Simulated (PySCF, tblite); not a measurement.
# C3H4BN2O3 radical: geometry, infrared bands and EPR parameters

What infrared bands and EPR parameters should C3H4BN2O3 radical (`[CH2]OB(O)c1ncno1`) show?

Programs: tblite 0.8.0 and PySCF 2.14.0, with density-fitted response routines of our own. Each step states its level of theory. These are calculated values for one molecule in the gas phase, unless marked as measured. Atoms are numbered from 0 throughout.

## Step 1: The molecule as given

13 atoms, charge 0, multiplicity 2; geometry from: force field or distance geometry start.

Bonds of the start (Å): C0–O1 1.39, O1–B2 1.48, B2–O3 1.48, B2–C4 1.55, C4–N5 1.34, N5–C6 1.35, C6–N7 1.36, N7–O8 1.31, O8–C4 1.32, C0–H9 1.11, C0–H10 1.10, O3–H11 0.98, C6–H12 1.07.

## Step 2: Geometry optimisation with GFN2-xTB

What the job is given:

```
{"job": {"kind": "relax", "xc": "GFN2-xTB", "basis": "xTB"}, "charge": 0, "multiplicity": 2}
C     -1.931700     0.613500     0.654500
O     -1.762100    -0.767000     0.717500
B     -0.710300    -1.197600    -0.235300
O     -1.227100    -1.237200    -1.622200
C      0.679100    -0.550700     0.012300
N      0.965300     0.722400     0.335800
C      2.306000     0.858400     0.446800
N      2.820300    -0.370700     0.179000
O      1.832000    -1.192400    -0.085100
H     -2.224500     0.855400    -0.388200
H     -2.691000     0.968200     1.362900
H     -0.879700    -0.463900    -2.112200
H      2.819200     1.762200     0.716600
```

Launch:

```console
$ OMP_NUM_THREADS=1 python probes_run.py task.json out
```

The driver reads the jobs from task.json and runs them one after another.

Output:

```text
step      E/eV     max force
  0    -751.34393    4.342
  1    -751.98907    2.839
  2    -752.31872    2.144
  3    -752.44845    1.346
  4    -752.56727    0.796
  5    -752.60670    0.788
  6    -752.67522    0.890
  7    -752.74057    1.091
  8    -752.82107    1.019
  9    -752.89651    0.776
 10    -752.94548    1.081
 11    -752.95614    1.202
 12    -752.98700    0.507
 13    -753.00008    0.365
 14    -753.02104    0.392
 15    -753.03824    0.376
 16    -753.05729    0.442
 17    -753.07957    0.472
 18    -753.11154    0.588
 19    -753.15719    0.808
 20    -753.19877    0.618
 21    -753.24175    0.573
 22    -753.26531    0.828
 23    -753.28196    0.596
 24    -753.30281    0.457
 25    -753.34205    0.907
 26    -753.36273    0.486
 27    -753.38281    0.333
 28    -753.40256    0.363
 29    -753.40749    0.581
 30    -753.42237    0.410
 31    -753.43287    0.550
 32    -753.45778    0.629
 33    -753.47413    0.327
 34    -753.48117    0.297
 35    -753.49323    0.412
 36    -753.51381    0.628
 37    -753.55744    0.554
 38    -753.60192    0.699
 39    -753.63859    0.749
 40    -753.61392    1.108
 41    -753.67625    0.804
 42    -753.67468    0.524
 43    -753.70228    0.357
 44    -753.71555    0.390
 45    -753.73462    0.373
 46    -753.76015    0.319
 47    -753.77028    0.286
 48    -753.77987    0.471
 49    -753.78980    0.391
 50    -753.80145    0.405
 51    -753.81450    0.302
 52    -753.82458    0.265
 53    -753.83169    0.242
 54    -753.83820    0.246
 55    -753.84907    0.368
 56    -753.86629    0.459
 57    -753.88925    0.585
 58    -753.90379    0.329
 59    -753.90565    0.406
 60    -753.91290    0.210
 61    -753.91463    0.139
 62    -753.91902    0.136
 63    -753.92219    0.190
 64    -753.92452    0.158
 65    -753.92614    0.110
 66    -753.92729    0.103
 67    -753.92902    0.131
 68    -753.93161    0.187
 69    -753.93481    0.167
 70    -753.93723    0.120
 71    -753.93853    0.112
 72    -753.93891    0.107
 73    -753.93983    0.069
 74    -753.94042    0.064
 75    -753.94107    0.090
 76    -753.94173    0.123
 77    -753.94292    0.137
 78    -753.94458    0.155
 79    -753.94718    0.182
 80    -753.95020    0.208
 81    -753.95279    0.142
 82    -753.95446    0.140
 83    -753.95528    0.099
 84    -753.95582    0.062
 85    -753.95631    0.080
 86    -753.95688    0.087
 87    -753.95748    0.085
 88    -753.95799    0.069
 89    -753.95854    0.055
 90    -753.95903    0.058
 91    -753.95942    0.059
 92    -753.95974    0.048
 93    -753.96006    0.064
 94    -753.96043    0.061
 95    -753.96089    0.062
 96    -753.96132    0.057
 97    -753.96166    0.047
 98    -753.96186    0.036
 99    -753.96196    0.026
100    -753.96204    0.031
101    -753.96213    0.031
102    -753.96222    0.024
103    -753.96230    0.016
104    -753.96234    0.014
105    -753.96236    0.016
106    -753.96240    0.017
107    -753.96244    0.016
108    -753.96248    0.012
109    -753.96250    0.010
```

Step by step: (not every step is listed)

```tsv
step	energy from step 0 (eV)	largest force (eV/Å)
0	0.0000	4.3422
1	-0.6451	2.8387
2	-0.9748	2.1439
3	-1.1045	1.3462
4	-1.2233	0.7961
5	-1.2628	0.7884
6	-1.3313	0.8895
7	-1.3966	1.0907
8	-1.4771	1.0187
17	-1.7356	0.4720
26	-2.0188	0.4856
35	-2.1493	0.4119
44	-2.3716	0.3903
53	-2.4878	0.2416
62	-2.5751	0.1364
71	-2.5946	0.1122
80	-2.6063	0.2082
89	-2.6146	0.0548
98	-2.6179	0.0356
104	-2.6184	0.0136
105	-2.6184	0.0160
106	-2.6185	0.0175
107	-2.6185	0.0159
108	-2.6186	0.0121
109	-2.6186	0.0102
```

Distances of close pairs at the start and the end, largest changes first:

```tsv
bond	before (Å)	after (Å)	change (Å)
O1–B2	1.483	1.360	-0.123
B2–O3	1.481	1.360	-0.121
C0–O1	1.392	1.315	-0.077
C6–N7	1.359	1.301	-0.058
N7–O8	1.312	1.358	+0.045
C4–N5	1.344	1.310	-0.035
C0–H9	1.110	1.076	-0.034
C4–O8	1.323	1.356	+0.033
```

The final coordinates are the input of the step that follows.

## Step 3: Infrared spectrum with GFN2-xTB

What the job is given:

```
{"job": {"kind": "ir", "xc": "GFN2-xTB", "basis": "xTB"}, "charge": 0, "multiplicity": 2}
C     -2.831088     0.422582     0.538027
O     -1.516247     0.460293     0.531241
B     -0.679302    -0.242824    -0.278180
O     -1.174402    -1.087319    -1.221970
C      0.851780    -0.029392    -0.060495
N      1.479545     0.741969     0.791701
C      2.784272     0.512478     0.527575
N      2.982785    -0.347184    -0.427975
O      1.737480    -0.712921    -0.826048
H     -3.371710    -0.221021    -0.133957
H     -3.321873     1.059679     1.249961
H     -0.530520    -1.546026    -1.760446
H      3.584892     0.990173     1.052839
```

Output:

```text
mode    cm-1     km/mol
  1      58.4      0.29
  2      98.5      0.65
  3     109.7      0.98
  4     202.9      3.25
  5     207.4      5.77
  6     329.5      1.01
  7     338.5      1.32
  8     384.9      8.97
  9     515.9     50.75
 10     543.9     14.88
 11     550.2    193.72
 12     631.8      1.04
 13     645.6     17.36
 14     701.6      0.24
 15     873.7      0.05
 16     905.5    118.41
 17     947.9     38.19
 18     958.1     57.88
 19    1013.5    104.52
 20    1063.2     80.21
 21    1092.0     43.58
 22    1105.3      3.10
 23    1183.3    301.87
 24    1192.4     60.18
 25    1274.1    147.20
 26    1314.6    143.16
 27    1364.4     14.23
 28    1425.6     48.94
 29    1519.2     17.10
 30    3092.6     15.77
 31    3150.2     10.73
 32    3197.8      6.51
 33    3638.0     49.32
```

Hardware: 1 thread of Arm Neoverse V2, shared host.

The strongest bands and the atoms that carry them (share of the mass-weighted mode):

```tsv
cm⁻¹	km/mol	atoms
550	193.7	H11 81 %
906	118.4	H11 47 %, B2 12 %
1014	104.5	O8 38 %, N7 34 %, N5 13 %
1063	80.2	C4 31 %, O8 23 %, B2 15 %
1183	301.9	B2 32 %, O1 23 %, C0 22 %
1192	60.2	B2 42 %, C4 20 %, N5 14 %
1274	147.2	N5 32 %, C6 30 %, B2 12 %
1315	143.2	O1 23 %, B2 21 %, N5 11 %, C0 11 %
```

## Step 4: EPR parameters: B3LYP/pcH-1

The job, as its differences from that of step 3:

```diff
@@ -1,2 +1,2 @@
-{"job": {"kind": "ir", "xc": "GFN2-xTB", "basis": "xTB"}, "charge": 0, "multiplicity": 2}
+{"job": {"kind": "epr", "basis": "pcH-1"}, "charge": 0, "multiplicity": 2}
 C     -2.831088     0.422582     0.538027
```

With the program's defaults for keys left out, this is: UKS B3LYP, pcH-1 on B C H N O, non-relativistic, mean-field spin-orbit, GIAO.

Output:

```text
UKS, coarse grid
  cycle   1  E = -476.62611617  |g| = 6.63e-01
  cycle   2  E = -476.39650724  |g| = 1.04e+00
  cycle   3  E = -476.77446970  |g| = 7.47e-02
  cycle   4  E = -476.77638237  |g| = 3.46e-02
  cycle   5  E = -476.77676056  |g| = 1.95e-02
  cycle   6  E = -476.77691393  |g| = 6.01e-03
  cycle   7  E = -476.77692806  |g| = 3.09e-03
  cycle   8  E = -476.77693318  |g| = 1.27e-03
  cycle   9  E = -476.77693303  |g| = 5.98e-04
UKS, final grid
  cycle   1  E = -476.77687810  |g| = 1.15e-03
  cycle   2  E = -476.77687663  |g| = 2.32e-03
  cycle   3  E = -476.77687856  |g| = 1.60e-04
  cycle   4  E = -476.77687857  |g| = 2.57e-05
  cycle   5  E = -476.77687857  |g| = 2.69e-05
E = -476.77687857 Eh   <S^2> = 0.7540 (exact 0.7500)
g shifts (ppm)      1          2          3
  rmc          -167       -167       -167
  gc              4         43         39
  oz_so         -15        841       1548
  total        -178        717       1420
hyperfine (MHz)  atom isotope    a_iso     a_fc   dipolar eigenvalues
    0   13C      84.11      84.11    -78.56    -75.80    154.35
    1   17O      -1.63      -1.63    -28.03     13.48     14.55
    2   11B       4.09       4.09     -7.70     -3.35     11.05
    3   17O      -1.34      -1.34     -6.16      2.50      3.66
    4   13C      -9.00      -9.00     -2.57      0.69      1.88
    5   14N       0.97       0.97     -1.27     -1.02      2.29
    6   13C      -2.10      -2.10     -1.85      0.74      1.10
    7   14N       0.90       0.90     -1.12     -1.07      2.19
    8   17O      -0.28      -0.28     -2.97      1.30      1.68
    9    1H     -63.47     -63.47    -35.90     -0.51     36.41
   10    1H     -64.40     -64.40    -36.74     -0.23     36.97
   11    1H      -1.56      -1.56     -2.58     -1.98      4.55
   12    1H       0.51       0.51     -0.56     -0.14      0.69
```

Wall time 58 s (1 thread of Arm Neoverse V2, shared host); peak memory 0.96 GiB.

Principal g values 2.00214, 2.00304, 2.00374; g(iso) = 2.00297, against 2.00232 for a free electron.

Hyperfine couplings; where a row names several nuclei, a(iso) is their mean (it holds for fast rotation or exchange) and the dipolar term the largest among them:

```tsv
nuclei	isotope	a(iso) (MHz)	a(iso) (G, at g = 2.0023)	largest dipolar term (MHz)
C0	13C	84.1	30.0	154.4
H9, H10	1H	-63.9	-22.8	37.0
C4	13C	-9.0	-3.2	-2.6
B2	11B	4.1	1.5	11.0
C6	13C	-2.1	-0.7	-1.8
O1	17O	-1.6	-0.6	-28.0
H11	1H	-1.6	-0.6	4.6
O3	17O	-1.3	-0.5	-6.2
N5	14N	1.0	0.3	2.3
N7	14N	0.9	0.3	2.2
H12	1H	0.5	0.2	0.7
O8	17O	-0.3	-0.1	-3.0
```

Mulliken spin populations:

C0 0.94; O1 0.02; B2 0.09; O3 0.01; C4 -0.02; N5 0.02; C6 -0.01; N7 0.02; O8 0.01; H9 -0.04; H10 -0.05; H11 0.00; H12 0.00

In first order the couplings over 0.8 MHz of 1H, 11B, 14N give 216 distinct lines over 51.9 G, if the averaged nuclei exchange fast; the same motion can average rows kept apart here too.

The fields below are evaluated on a grid from the run's orbitals.

ELF in a plane through or near 13 of the atoms.

Values, 10 rows by 14 columns:
```
0.00 0.00 0.00 0.00 0.00 0.00 0.00 0.00 0.00 0.00 0.00 0.00 0.00 0.00
0.00 0.00 0.00 0.00 0.00 0.00 0.00 0.00 0.00 0.00 0.00 0.00 0.00 0.00
0.00 0.00 0.02 0.05 0.00 0.25 0.18 0.00 0.00 0.00 0.65 0.51 0.00 0.00
0.00 0.00 0.99 0.99 0.11 0.91 0.88 0.01 0.69 0.05 0.99 0.99 0.03 0.00
0.00 0.00 0.52 0.80 0.38 0.48 0.55 0.10 0.66 0.86 0.59 0.33 0.01 0.00
0.00 0.00 0.23 0.65 0.66 0.41 0.25 0.48 0.16 0.08 0.99 0.99 0.07 0.00
0.00 0.00 0.77 0.96 0.43 0.31 0.12 0.31 0.55 0.66 0.02 0.60 0.00 0.00
0.00 0.00 0.05 0.15 0.05 0.66 0.02 0.95 0.82 0.65 0.02 0.00 0.00 0.00
0.00 0.00 0.00 0.00 0.00 0.00 0.00 0.61 0.15 0.01 0.00 0.00 0.00 0.00
0.00 0.00 0.00 0.00 0.00 0.00 0.00 0.00 0.00 0.00 0.00 0.00 0.00 0.00
```
The map spans 12.4 Å across and 9.9 Å up, centred on the molecule. Atoms in the plane (x, y in Å): C0 (2.8, 0.7), O1 (1.5, 0.7), B2 (0.7, -0.4), O3 (1.2, -1.6), C4 (-0.9, -0.1), N5 (-1.5, 1.1), C6 (-2.8, 0.7), N7 (-3.0, -0.6), O8 (-1.7, -1.1), H9 (3.4, -0.2), H10 (3.3, 1.7), H11 (0.6, -2.3), H12 (-3.6, 1.4).

On the surface of density 0.002 e/bohr³ the electrostatic potential runs from -1.61 V near N5 to 2.52 V near H11.

The spin density lies nearest to C0 56 %; H9, H10 about 10 % each; O1 9 %; B2 7 %.

## Step 5: What came out

| quantity | value |
| --- | --- |
| strongest single infrared mode (GFN2-xTB) | 1183 cm⁻¹, 302 km/mol |
| zero-point energy (GFN2-xTB) | 50.9 kcal/mol |
| g(iso) (B3LYP) | 2.00297 |
| ⟨S²⟩ | 0.754 (exact 0.75) |
| largest a(iso) (averaged by class) | 13C on C0, 84.1 MHz |
| potential on the surface of density 0.002 e/bohr³, 1st and 99th percentile | -1.61 V and 2.52 V |

Over 109 steps the energy fell by 2.619 eV; of the close pairs, O1–B2 changed most, 1.483 to 1.360 Å. No mode is imaginary among the 33: a minimum at this level. The strongest single mode, at 1183 cm⁻¹, has its largest shares on B2, O1 and C0 (the list is cut at 3 atoms). GFN2-xTB is a fitted tight-binding method: band positions and strengths are rough. Its intensities can rank the bands wrongly. C0 carries the largest spin population, 0.94 e. The isotropic g lies 0.7 ppt above the free-electron value. These values are for one conformer; the search (at its own cheap level) found 2 more, at 0.04, 2.04 kcal/mol (those within 0.05 may be mirror or relabelled copies), and measured spectra average over such forms.
